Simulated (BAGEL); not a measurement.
# CH6NPSi (SMILES P[SiH]1CN1): PBE0/cc-pVDZ (density fitting with qzvpp-jkfit)

What is the energy change on altering one bond length of CH6NPSi at PBE0/cc-pVDZ (density fitting with qzvpp-jkfit)? 

The results are computed with BAGEL 1.2.2.

**1. The system as given**

CH6NPSi: 10 atoms, total charge 0, spin state singlet. As SMILES, `P[SiH]1CN1`. Geometry: relaxed at PBE0-D4/def2-TZVP. This is one conformer, not always the lowest.

Bond lengths: P1–Si2 2.235 Å, Si2–C3 1.830 Å, Si2–N4 1.724 Å, C3–N4 1.496 Å, P1–H5 1.419 Å, P1–H6 1.422 Å, Si2–H7 1.484 Å, C3–H8 1.090 Å, C3–H9 1.087 Å, N4–H10 1.009 Å. Some angles: P1–Si2–C3 125.1°, P1–Si2–N4 120.4°, C3–Si2–N4 49.7°, Si2–C3–N4 61.5°, Si2–N4–C3 68.8°, P1–Si2–H7 111.9°, C3–Si2–H7 117.0°, N4–Si2–H7 119.6°, Si2–P1–H5 92.1°, Si2–P1–H6 93.1°.

**2. The energy at PBE0/cc-pVDZ (density fitting with qzvpp-jkfit)**

Contents of job.json:

```json
{ "bagel": [

{
  "title": "molecule",
  "basis": "cc-pvdz.json",
  "df_basis": "qzvpp-jkfit",
  "angstrom": "true",
  "geometry": [
    { "atom": "P", "xyz": [      -2.126500,       0.935800,      -0.067900 ] },
    { "atom": "Si", "xyz": [       0.034500,       0.548300,       0.353000 ] },
    { "atom": "C", "xyz": [       0.777000,      -1.104600,       0.610200 ] },
    { "atom": "N", "xyz": [       0.967700,      -0.433700,      -0.713500 ] },
    { "atom": "H", "xyz": [      -2.191600,      -0.136100,      -0.996200 ] },
    { "atom": "H", "xyz": [      -1.838400,       1.906500,      -1.066200 ] },
    { "atom": "H", "xyz": [       0.677500,       1.690600,       1.049000 ] },
    { "atom": "H", "xyz": [       1.645800,      -1.171600,       1.264400 ] },
    { "atom": "H", "xyz": [       0.215300,      -2.034000,       0.558400 ] },
    { "atom": "H", "xyz": [       1.921900,      -0.252400,      -0.988100 ] }
  ]
},

{ "title": "ks", "xc_func": "pbe0", "charge": 0 },

{ "title": "print", "file": "orbitals.molden", "orbitals": "true" }

]}
```

The basis set cc-pVDZ is read from a file made from the Basis Set Exchange's data (not shown).

On the command line:

```sh
BAGEL_NUM_THREADS=1 BAGEL job.json > job.out
```

What it wrote:

```text
* using 1 threads per process

  ===============================================================
  ===============================================================

  *** Geometry ***

  { "atom" : "P", "xyz" : [     -4.018503,      1.768406,     -0.128312 ] },
  { "atom" : "Si", "xyz" : [      0.065196,      1.036137,      0.667073 ] },
  { "atom" : "C", "xyz" : [      1.468317,     -2.087391,      1.153111 ] },
  { "atom" : "N", "xyz" : [      1.828688,     -0.819574,     -1.348320 ] },
  { "atom" : "H", "xyz" : [     -4.141524,     -0.257192,     -1.882545 ] },
  { "atom" : "H", "xyz" : [     -3.474073,      3.602763,     -2.014826 ] },
  { "atom" : "H", "xyz" : [      1.280289,      3.194771,      1.982323 ] },
  { "atom" : "H", "xyz" : [      3.110111,     -2.214003,      2.389370 ] },
  { "atom" : "H", "xyz" : [      0.406858,     -3.843703,      1.055223 ] },
  { "atom" : "H", "xyz" : [      3.631865,     -0.476967,     -1.867238 ] },

  Number of auxiliary basis functions:      516

  Since a DF basis is specified, we compute 2- and 3-index integrals:
    o Being stored without compression. Storage requirement is 0.036 GB

  Number of basis functions:       94
  Number of electrons      :       48

    * METHOD: MOLECULE                             0.31

  *** Kohn-Sham DFT ***

    * Removing 18952 points whose weight is below 1.00e-10
    * Grid points: 130108

  === Nuclear Repulsion ===
   209.9988838173

       - DIIS with orbital gradients will be used.

  === KS iteration (pbe0 / cc-pvdz.json) ===
      0       -700.53706246          0.09088872           0.57
      1       -701.75543654          0.14107396           0.53
      2       -705.62970198          0.11413926           0.54
      3       -724.42527925          0.05844125           0.53
      4       -726.73298959          0.01684524           0.53
      5       -726.83264379          0.01130156           0.53
      6       -726.90649752          0.00255549           0.53
      7       -726.90919011          0.00163753           0.53
      8       -726.91103537          0.00037436           0.53
      9       -726.91112777          0.00010990           0.53
     10       -726.91113739          0.00002862           0.53
     11       -726.91113820          0.00000784           0.53
     12       -726.91113820          0.00000719           0.53
     13       -726.91113824          0.00000061           0.53
     14       -726.91113824          0.00000043           0.53
     15       -726.91113824          0.00000012           0.52
     16       -726.91113824          0.00000004           0.53
     17       -726.91113824          0.00000001           0.52
    * SCF iteration converged.

    * Permanent dipole moment:
           (   -0.420702,    -0.151502,     0.011453) a.u.

    * METHOD: KS                                  10.52

    * METHOD: PRINT                                0.02

  ===============================================================
```

Wall time 11 s (1 thread of Arm Neoverse V1, shared host); peak memory 0.57 GiB.

**3. The distorted shape, same level**

Contents of input.json:

```json
{ "bagel" : [

{
  "title" : "molecule",
  "basis" : "cc-pvdz.json",
  "df_basis" : "qzvpp-jkfit",
  "angstrom" : true,
  "geometry" : [
    { "atom" : "P", "xyz" : [   -3.271584,    0.718232,    0.261633 ] },
    { "atom" : "Si", "xyz" : [   -1.110584,    0.330732,    0.682533 ] },
    { "atom" : "C", "xyz" : [   -0.368084,   -1.322168,    0.939733 ] },
    { "atom" : "N", "xyz" : [   -0.177384,   -0.651268,   -0.383967 ] },
    { "atom" : "H", "xyz" : [   -3.336684,   -0.353668,   -0.666667 ] },
    { "atom" : "H", "xyz" : [   -2.983484,    1.688932,   -0.736667 ] },
    { "atom" : "H", "xyz" : [   -0.467584,    1.473032,    1.378533 ] },
    { "atom" : "H", "xyz" : [    0.500716,   -1.389168,    1.593933 ] },
    { "atom" : "H", "xyz" : [   -0.929784,   -2.251568,    0.887933 ] },
    { "atom" : "H", "xyz" : [    1.921900,   -0.252400,   -0.988100 ] }
  ]
},
{
  "title" : "ks",
  "xc_func" : "pbe0"
},
{
  "title" : "print",
  "file" : "orbitals.molden",
  "orbitals" : true
}

]}
```

The basis set cc-pVDZ is read from a file made from the Basis Set Exchange's data (not shown).

On the command line:

```sh
BAGEL_NUM_THREADS=1 BAGEL input.json > input.out
```

What it wrote:

```text
* using 1 threads per process

  ===============================================================
  ===============================================================

  *** Geometry ***

  { "atom" : "P", "xyz" : [     -6.182398,      1.357262,      0.494415 ] },
  { "atom" : "Si", "xyz" : [     -2.098700,      0.624993,      1.289800 ] },
  { "atom" : "C", "xyz" : [     -0.695578,     -2.498535,      1.775838 ] },
  { "atom" : "N", "xyz" : [     -0.335207,     -1.230718,     -0.725592 ] },
  { "atom" : "H", "xyz" : [     -6.305419,     -0.668336,     -1.259818 ] },
  { "atom" : "H", "xyz" : [     -5.637968,      3.191619,     -1.392099 ] },
  { "atom" : "H", "xyz" : [     -0.883606,      2.783627,      2.605050 ] },
  { "atom" : "H", "xyz" : [      0.946216,     -2.625147,      3.012097 ] },
  { "atom" : "H", "xyz" : [     -1.757037,     -4.254847,      1.677950 ] },
  { "atom" : "H", "xyz" : [      3.631865,     -0.476967,     -1.867238 ] },

  Number of auxiliary basis functions:      516

  Since a DF basis is specified, we compute 2- and 3-index integrals:
    o Being stored without compression. Storage requirement is 0.036 GB

  Number of basis functions:       94
  Number of electrons      :       48

    * METHOD: MOLECULE                             0.30

  *** Kohn-Sham DFT ***

    * Removing 17904 points whose weight is below 1.00e-10
    * Grid points: 131156

  === Nuclear Repulsion ===
   206.0456174909

       - DIIS with orbital gradients will be used.

  === KS iteration (pbe0 / cc-pvdz.json) ===
      0       -701.58583092          0.08761110           0.57
      1       -687.60251153          0.14115030           0.54
      2       -680.92615592          0.14359019           0.53
      3       -700.69308804          0.13531886           0.53
      4       -714.23608562          0.11079812           0.52
      5       -726.18344048          0.02331865           0.51
      6       -726.15708119          0.02430039           0.50
      7       -726.49591188          0.01507060           0.49
      8       -726.72033104          0.00337878           0.52
      9       -726.72614473          0.00224810           0.53
     10       -726.73056690          0.00026264           0.54
     11       -726.73060001          0.00023232           0.54
     12       -726.73064183          0.00007281           0.54
     13       -726.73064557          0.00006090           0.54
     14       -726.73064833          0.00001937           0.54
     15       -726.73064895          0.00000402           0.54
     16       -726.73064898          0.00000184           0.53
     17       -726.73064898          0.00000063           0.52
     18       -726.73064898          0.00000054           0.51
     19       -726.73064898          0.00000028           0.51
     20       -726.73064898          0.00000029           0.52
     21       -726.73064898          0.00000005           0.52
     22       -726.73064898          0.00000003           0.53
     23       -726.73064898          0.00000001           0.53
     24       -726.73064898          0.00000001           0.53
    * SCF iteration converged.

    * Permanent dipole moment:
           (    0.236520,    -0.142061,    -0.443387) a.u.

    * METHOD: KS                                  14.14

    * METHOD: PRINT                                0.02

  ===============================================================
```

Run time: 15 s. Hardware: 1 thread of Arm Neoverse V1, shared host; peak memory 0.57 GiB.

**4. What came out**

At PBE0/cc-pVDZ (density fitting with qzvpp-jkfit):

| quantity | value |
| --- | --- |
| first shape: total energy | -726.91114 Eh |
| first shape: dipole moment | 1.14 D |
| first shape: HOMO energy | -6.57 eV |
| first shape: LUMO energy | 0.35 eV |
| first shape: HOMO–LUMO gap | 6.92 eV |
| distorted shape: total energy | -726.73065 Eh |
| distorted shape: dipole moment | 1.33 D |
| distorted shape: HOMO energy | -6.68 eV |
| distorted shape: LUMO energy | -3.65 eV |
| distorted shape: HOMO–LUMO gap | 3.03 eV |
| energy change with the N4–H10 bond stretched from 1.009 to 2.221 Å | 4.911 eV |

What this shows: One bond (distorted shape) is far stretched, which a spin-restricted single reference describes badly; a broken-symmetry solution may lie lower. With the N4–H10 bond stretched from 1.009 to 2.221 Å the energy rises by 4.91 eV (474 kJ/mol). The first shape isn't relaxed at this level, so the change isn't measured from a minimum. A restricted reference can't describe the breaking bond well at this length.
